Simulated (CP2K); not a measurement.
**PM6 run of C2H7NSi (SMILES C=NC[SiH3])**

What is the energy change on altering one bond length of C2H7NSi at PM6? 

The results are computed with CP2K 2026.2.

2 further runs of the same task are left out: 1 that didn't finish, 1 set aside as unsound or not needed. Runs told in other sessions of the task aren't counted.

## Step 1: Starting point

The species is C2H7NSi (11 atoms), meant as a singlet with charge 0. SMILES: `C=NC[SiH3]`. The coordinates come from a PBE0-D4/def2-TZVP relaxation. This is one conformer, not always the lowest.

Bond lengths: C1–N2 1.259 Å, N2–C3 1.436 Å, C3–Si4 1.892 Å, C1–H5 1.089 Å, C1–H6 1.099 Å, C3–H7 1.095 Å, C3–H8 1.102 Å, Si4–H9 1.487 Å, Si4–H10 1.484 Å, Si4–H11 1.488 Å. Some angles: C1–N2–C3 118.6°, N2–C3–Si4 109.5°, N2–C1–H5 119.2°, N2–C1–H6 123.3°, N2–C3–H7 109.0°, N2–C3–H8 113.6°, Si4–C3–H7 106.9°, Si4–C3–H8 109.5°, C3–Si4–H9 109.5°, C3–Si4–H10 110.5°.

## Step 2: The energy at PM6

Contents of calc.inp:

```
&FORCE_EVAL
    METHOD QUICKSTEP
    &DFT
        &QS
            METHOD PM6
            EPS_DEFAULT 1.0E-10
            &SE
                &COULOMB
                    CUTOFF [angstrom] 50
                    RC_RANGE [angstrom] 0
                &END COULOMB
                &EXCHANGE
                    CUTOFF [angstrom] 50
                    RC_RANGE [angstrom] 0
                &END EXCHANGE
            &END SE
        &END QS
        &POISSON
            PERIODIC NONE
            POISSON_SOLVER ANALYTIC
        &END POISSON
        ! self-consistent field
        &SCF
            SCF_GUESS ATOMIC
            EPS_SCF 1.0E-06
            MAX_SCF 30
            &OT
                MINIMIZER DIIS
                PRECONDITIONER FULL_SINGLE_INVERSE
            &END OT
            &OUTER_SCF
                EPS_SCF 1.0E-06
                MAX_SCF 5
            &END OUTER_SCF
        &END SCF
        &PRINT
            &MOMENTS
                PERIODIC F
                REFERENCE COM
                MAX_MOMENT 1
            &END MOMENTS
            &MO_CUBES
                NLUMO 1
                NHOMO -1
                WRITE_CUBE F
            &END MO_CUBES
            &HIRSHFELD OFF
            &END HIRSHFELD
        &END PRINT
    &END DFT
    ! structure
    &SUBSYS
        &CELL
            ABC 14.9 17.2 15.3
            PERIODIC NONE
        &END CELL
        &COORD
            C     -0.639400     1.869300     0.363900
            N     -0.998600     0.713100     0.018000
            C     -0.299000    -0.417000     0.562600
            Si     0.706300    -1.257400    -0.802700
            H     -1.145900     2.733500    -0.063200
            H      0.166900     2.059000     1.086600
            H     -1.029900    -1.151400     0.917900
            H      0.365200    -0.161700     1.404500
            H      1.729600    -0.311300    -1.319900
            H     -0.179800    -1.683000    -1.914500
            H      1.389900    -2.450100    -0.232400
        &END COORD
        &TOPOLOGY
            &CENTER_COORDINATES
            &END CENTER_COORDINATES
        &END TOPOLOGY
    &END SUBSYS
&END FORCE_EVAL
&GLOBAL
    PROJECT_NAME calc
    RUN_TYPE ENERGY
    PRINT_LEVEL MEDIUM
&END GLOBAL
```

On the command line:

```console
OMP_NUM_THREADS=1 cp2k.psmp -i calc.inp -o calc.out
```

The program printed:

```text
CP2K| version string:                                       CP2K version 2026.2
[...]
 GLOBAL| Method name                                                        CP2K
[...]
 GLOBAL| Run type                                                         ENERGY
[...]
                             - Atoms:                                         11
[...]
                             - Spherical basis functions:                     28
[...]
 Number of electrons:                                                         24
[...]
     1 OT DIIS     0.80E-01    0.0     0.26037535       -16.8292173154 -1.68E+01
[...]
    15 OT DIIS     0.80E-01    0.0     0.00000069       -21.7405812155 -9.46E-11
  *** SCF run converged in    15 steps ***
  Core-core repulsion energy [eV]:                           1434.35325374868808
  Core Hamiltonian energy [eV]:                              -922.31910083138848
  Two-electron integral energy [eV]:                        -2207.25090727258294
  Electronic energy [eV]:                                   -2025.94455446768029
  Total energy [eV]:                                         -591.59130071899199
  Atomic reference energy [eV]:                               592.74843331010720
  Heat of formation [kcal/mol]:                                26.68411357943875
[...]
 SE_DIPOLE| Moment [Debye]         -1.50314763       0.09182064      -1.24455286
 SE_DIPOLE| Derivative [a.u.]       0.00000000       0.00000000       0.00000000
 *** WARNING in qs_scf_post_se.F:140 :: Printing of MO cube files not ***
 *** implemented for Semi-Empirical method.                           ***
 ENERGY| Total FORCE_EVAL ( QS ) energy [hartree]            -21.740581215477370
[...]
```

It took 0.5 s on 1 thread of Arm Neoverse V2, shared host.

## Step 3: The distorted shape at the same level

Contents of qs.inp:

```
&GLOBAL
 PROJECT_NAME qs
 RUN_TYPE ENERGY
 PRINT_LEVEL MEDIUM
&END
&FORCE_EVAL
 METHOD Quickstep
 &DFT
  CHARGE 0
  MULTIPLICITY 1
  # Quickstep
  &QS
   METHOD PM6
   EPS_DEFAULT 1.0E-10
   &SE
    &COULOMB
     CUTOFF [angstrom] 50
     RC_RANGE [angstrom] 0
    &END
    &EXCHANGE
     CUTOFF [angstrom] 50
     RC_RANGE [angstrom] 0
    &END
   &END
  &END
  # cluster boundary conditions
  &POISSON
   PERIODIC NONE
   POISSON_SOLVER ANALYTIC
  &END
  # self-consistent field
  &SCF
   SCF_GUESS ATOMIC
   EPS_SCF 1.0E-06
   MAX_SCF 30
   &OT ON
    MINIMIZER DIIS
    PRECONDITIONER FULL_SINGLE_INVERSE
   &END
   &OUTER_SCF
    EPS_SCF 1.0E-06
    MAX_SCF 5
   &END
  &END
  &PRINT
   &MOMENTS
    PERIODIC F
    REFERENCE COM
    MAX_MOMENT 1
   &END
   &MO_CUBES
    NLUMO 1
    NHOMO -1
    WRITE_CUBE F
   &END
   &HIRSHFELD OFF
   &END
  &END
 &END
 &SUBSYS
  &CELL
   ABC [angstrom] 14.9 17.2 15.5
   PERIODIC NONE
  &END
  &COORD
   C     -0.506460     1.933152     0.530701
   N     -0.865660     0.776952     0.184801
   C     -0.166060    -0.353148     0.729401
   Si     0.839240    -1.193548    -0.635899
   H     -1.012960     2.797352     0.103601
   H      0.299840     2.122852     1.253401
   H     -0.896960    -1.087548     1.084701
   H      0.498140    -0.097848     1.571301
   H      1.862540    -0.247448    -1.153099
   H     -0.179800    -1.683000    -1.914500
   H      1.522840    -2.386248    -0.065599
  &END
  &TOPOLOGY
   &CENTER_COORDINATES
   &END
  &END
 &END
&END
```

On the command line:

```console
OMP_NUM_THREADS=1 cp2k.psmp qs.inp > qs.out
```

The program printed:

```text
CP2K| version string:                                       CP2K version 2026.2
[...]
 GLOBAL| Method name                                                        CP2K
[...]
 GLOBAL| Run type                                                         ENERGY
[...]
                             - Atoms:                                         11
[...]
                             - Spherical basis functions:                     28
[...]
 Number of electrons:                                                         24
[...]
     1 OT DIIS     0.80E-01    0.0     0.25832396       -16.8503515261 -1.69E+01
[...]
    16 OT DIIS     0.80E-01    0.0     0.00000095       -21.7274541911 -5.48E-11
  *** SCF run converged in    16 steps ***
  Core-core repulsion energy [eV]:                           1428.45095644570529
  Core Hamiltonian energy [eV]:                              -921.06495353532421
  Two-electron integral energy [eV]:                        -2197.24019826275844
  Electronic energy [eV]:                                   -2019.68505266670354
  Total energy [eV]:                                         -591.23409622099814
  Atomic reference energy [eV]:                               592.74843331010720
  Heat of formation [kcal/mol]:                                34.92144564383580
[...]
 SE_DIPOLE| Moment [Debye]         -1.47147472       0.09292561      -1.19832545
 SE_DIPOLE| Derivative [a.u.]       0.00000000       0.00000000       0.00000000
 *** WARNING in qs_scf_post_se.F:140 :: Printing of MO cube files not ***
 *** implemented for Semi-Empirical method.                           ***
 ENERGY| Total FORCE_EVAL ( QS ) energy [hartree]            -21.727454191145320
[...]
```

It took 0.5 s on 1 thread of Arm Neoverse V2, shared host.

## Step 4: Summary of results

Level: PM6.

| quantity | value |
| --- | --- |
| first shape: total energy | -21.74058 Eh |
| first shape: dipole moment | 1.95 D |
| first shape: heat of formation | 26.7 kcal/mol |
| distorted shape: total energy | -21.72745 Eh |
| distorted shape: dipole moment | 1.90 D |
| distorted shape: heat of formation | 34.9 kcal/mol |
| energy change with the Si4–H10 bond stretched from 1.484 to 1.707 Å | 0.357 eV |

With the Si4–H10 bond stretched from 1.484 to 1.707 Å the energy rises by 0.36 eV (8.2 kcal/mol). The first shape isn't relaxed at this level, so the change isn't measured from a minimum.
